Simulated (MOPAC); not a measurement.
# SiICl2 (SMILES Cl[Si](Cl)I) at PM7

What is the adiabatic ionisation energy of SiICl2 at PM7? 

Program for the calculation: MOPAC 23.2.5.

21 further runs of the same task are left out: 21 set aside as unsound or not needed.

## Step 1: Starting point

The species is SiICl2 (4 atoms), meant as a doublet with charge 0. SMILES: `Cl[Si](Cl)I`. All atoms were displaced at random from a relaxed shape. The run starts from this shape.

Bond lengths: Cl1–Si2 2.046 Å, Si2–Cl3 2.055 Å, Si2–I4 2.444 Å. Angles: Cl1–Si2–Cl3 109.1°, Cl1–Si2–I4 110.9°, Cl3–Si2–I4 110.3°.

## Step 2: A structure relaxation at PM7

File calc.mop:

```
UHF GNORM=0.01 CYCLES=300 DISP PRECISE GRADIENTS DOUBLET PM7 AUX(PRECISION=9) THREADS=1
job Cl2ISi

Cl    -0.607450    -0.331411     1.857724
Si    -0.154427    -0.502992    -0.129819
Cl     1.887576    -0.558073    -0.351481
I     -1.095588     1.358673    -1.402740
```

Run with:

```console
$ mopac calc.mop
```

calc.out:

```text
MOPAC v23.2.5
PM7 CALCULATION RESULTS
[...]
 *  GNORM      - EXIT WHEN GRADIENT NORM DROPS BELOW 0.010
[...]
           Empirical Formula: Cl2 Si I  =     4 atoms
      MOLECULAR POINT GROUP   :   Cs
[...]
 CYCLE:     1 TIME:   0.023 TIME LEFT:  2.00D  GRAD.:    88.089 HEAT: -50.84086
[...]
 CYCLE:    17 TIME:   0.016 TIME LEFT:  2.00D  GRAD.:     0.010 HEAT: -68.51722
[...]
     SCF FIELD WAS ACHIEVED
[...]
                              SUM =        -68.51722 KCAL/MOL = FINAL HEAT OF FORMATION
          TOTAL ENERGY            =       -861.59292 EV
          ELECTRONIC ENERGY       =      -1897.94388 EV
          CORE-CORE REPULSION     =       1036.35095 EV
          COSMO AREA              =        138.44 SQUARE ANGSTROMS
          COSMO VOLUME            =        132.84 CUBIC ANGSTROMS
          GRADIENT NORM           =          0.00959          =       0.00480 PER ATOM
          IONIZATION POTENTIAL    =          9.282769 EV
          ALPHA SOMO LUMO (EV)    =         -9.283 -1.144
          BETA  SOMO LUMO (EV)    =        -10.070 -3.120
          NO. OF ALPHA ELECTRONS  =         13
          NO. OF BETA  ELECTRONS  =         12
          MOLECULAR WEIGHT        =        225.8960         POINT GROUP:  C2v
[...]
                             CARTESIAN COORDINATES
   1   Cl       -0.687812619    -0.479649567     1.806108744
   2   Si        0.057043452    -0.019261710     0.049455325
   3   Cl        1.838050038    -0.700811187    -0.415399520
   4    I       -1.126418866     1.284904237    -1.426011843
           Empirical Formula: Cl2 Si I  =     4 atoms
      MOLECULAR POINT GROUP   :   C2v
[...]
              NET ATOMIC CHARGES AND DIPOLE CONTRIBUTIONS
  ATOM NO.   TYPE          CHARGE      No. of ELECS.   s-Pop       p-Pop       d-Pop
    1         Cl          -0.060139        7.0601     1.97451     5.08255     0.00308
    2         Si           0.041984        3.9580     0.67688     3.00089     0.28025
    3         Cl          -0.060138        7.0601     1.97451     5.08255     0.00308
    4          I           0.078293        6.9217     1.79329     5.12432     0.00409
 DIPOLE           X         Y         Z       TOTAL
 POINT-CHG.    -0.744     0.820    -0.928     1.445
 HYBRID         0.435    -0.479     0.542     0.844
 SUM           -0.309     0.341    -0.386     0.601
[...]
                    (S**2)  =    0.751082
[...]
 * JOB ENDED NORMALLY *
[...]
```

Wall time 0.26 s (1 thread of Arm Neoverse N1, shared host).

The path in brief:

```csv
step,energy from the first frame kept (eV),largest force (eV/Å)
0,0.0000,2.6728
1,-0.1714,3.6925
2,-0.2617,3.6313
3,-0.5236,1.6629
4,-0.6408,0.8312
5,-0.7372,0.6303
6,-0.7578,0.2872
7,-0.7611,0.1274
8,-0.7625,0.1444
9,-0.7655,0.1040
10,-0.7662,0.0538
11,-0.7664,0.0341
12,-0.7665,0.0115
13,-0.7665,0.0096
14,-0.7665,0.0074
15,-0.7665,0.0019
16,-0.7665,0.0003
```

After the run. Bond lengths: Cl1–Si2 1.963 Å, Si2–Cl3 1.963 Å, Si2–I4 2.297 Å. Angles: Cl1–Si2–Cl3 118.3°, Cl1–Si2–I4 120.8°, Cl3–Si2–I4 120.8°.

## Step 3: The singlet cation: a structure relaxation at PM7

File cl2isi.mop:

```
PM7 CHARGE=1 GNORM=0.05 SINGLET DISP CYCLES=300 AUX(PRECISION=6) THREADS=1
Cl2ISi optimise

Cl    -0.687813 +1    -0.479650 +1     1.806109 +1
Si     0.057043 +1    -0.019262 +1     0.049455 +1
Cl     1.838050 +1    -0.700811 +1    -0.415400 +1
I     -1.126419 +1     1.284904 +1    -1.426012 +1
```

Run with:

```console
$ mopac cl2isi.mop
```

cl2isi.out, cut to the lines that bear on the results:

```text
MOPAC v23.2.5
PM7 CALCULATION RESULTS
[...]
 *  GNORM      - EXIT WHEN GRADIENT NORM DROPS BELOW 0.050
[...]
           Empirical Formula: Cl2 Si I  =     4 atoms
      MOLECULAR POINT GROUP   :   C2v
[...]
 CYCLE:     1 TIME:   0.008 TIME LEFT:  2.00D  GRAD.:    37.089 HEAT:  138.5307
[...]
 CYCLE:    14 TIME:   0.008 TIME LEFT:  2.00D  GRAD.:     0.039 HEAT:  137.3034
[...]
     SCF FIELD WAS ACHIEVED
[...]
                              SUM =        137.30337 KCAL/MOL = FINAL HEAT OF FORMATION
          TOTAL ENERGY            =       -852.66894 EV
          ELECTRONIC ENERGY       =      -1904.12395 EV
          CORE-CORE REPULSION     =       1051.45500 EV
          COSMO AREA              =        137.78 SQUARE ANGSTROMS
          COSMO VOLUME            =        131.92 CUBIC ANGSTROMS
          GRADIENT NORM           =          0.03863          =       0.01932 PER ATOM
          IONIZATION POTENTIAL    =         14.786882 EV
          HOMO LUMO ENERGIES (EV) =        -14.787 -8.392
          NO. OF FILLED LEVELS    =         12
          MOLECULAR WEIGHT        =        225.8960         POINT GROUP:  C2v
[...]
                             CARTESIAN COORDINATES
   1   Cl       -0.661006099    -0.476557720     1.770955870
   2   Si        0.043318708    -0.003740601     0.032126189
   3   Cl        1.800474551    -0.692089509    -0.394016115
   4    I       -1.114270828     1.271357945    -1.410582099
           Empirical Formula: Cl2 Si I  =     4 atoms
      MOLECULAR POINT GROUP   :   C2v
[...]
              NET ATOMIC CHARGES AND DIPOLE CONTRIBUTIONS
  ATOM NO.   TYPE          CHARGE      No. of ELECS.   s-Pop       p-Pop       d-Pop
    1         Cl           0.128866        6.8711     1.97607     4.89143     0.00363
    2         Si           0.112391        3.8876     0.73843     2.83504     0.31414
    3         Cl           0.128930        6.8711     1.97607     4.89137     0.00363
    4          I           0.629813        6.3702     1.78428     4.58052     0.00538
 DIPOLE           X         Y         Z       TOTAL
 POINT-CHG.    -0.520     0.573    -0.649     1.010
 HYBRID         0.552    -0.607     0.688     1.070
 SUM            0.032    -0.034     0.039     0.061
[...]
 * JOB ENDED NORMALLY *
[...]
```

It took 0.12 s on 1 thread of Arm Neoverse N1, shared host.

Step by step:

```csv
step,energy from the first frame kept (eV),largest force (eV/Å)
0,0.0000,1.0787
1,-0.0330,0.7070
2,-0.0434,0.6669
3,-0.0490,0.3602
4,-0.0513,0.1216
5,-0.0518,0.0629
6,-0.0525,0.0958
7,-0.0530,0.0771
8,-0.0531,0.0361
9,-0.0532,0.0194
10,-0.0532,0.0132
11,-0.0532,0.0085
12,-0.0532,0.0014
13,-0.0532,0.0010
```

After the run. Bond lengths: Cl1–Si2 1.935 Å, Si2–Cl3 1.935 Å, Si2–I4 2.247 Å. Angles: Cl1–Si2–Cl3 116.2°, Cl1–Si2–I4 121.9°, Cl3–Si2–I4 121.9°.

## Step 4: Outcome

At PM7:

| quantity | value |
| --- | --- |
| run 1, PM7: total energy at the end | -31.66296 Eh |
| run 1, PM7: dipole moment | 0.60 D |
| run 1, PM7: HOMO energy (over α and β) | -9.28 eV |
| run 1, PM7: LUMO energy (over α and β) | -3.12 eV |
| run 1, PM7: dispersion energy | -1.33 kJ/mol |
| run 1, PM7: heat of formation | -68.5 kcal/mol |
| run 1, PM7: ⟨S²⟩ | 0.751 |
| singlet cation: total energy at the end | -31.33501 Eh |
| singlet cation: HOMO energy | -14.79 eV |
| singlet cation: LUMO energy | -8.39 eV |
| singlet cation: HOMO–LUMO gap | 6.40 eV |
| singlet cation: dispersion energy | -1.21 kJ/mol |
| singlet cation: heat of formation | 137.3 kcal/mol |
| adiabatic ionisation energy (to the singlet cation, no zero-point term) | 8.925 eV |

In words: The adiabatic ionisation energy (to the singlet cation, no zero-point term) is 8.93 eV (206 kcal/mol). The optimisation (run 1, PM7) took 16 steps and changed the energy by -0.767 eV. The optimisation (singlet cation) took 13 steps and changed the energy by -0.053 eV.
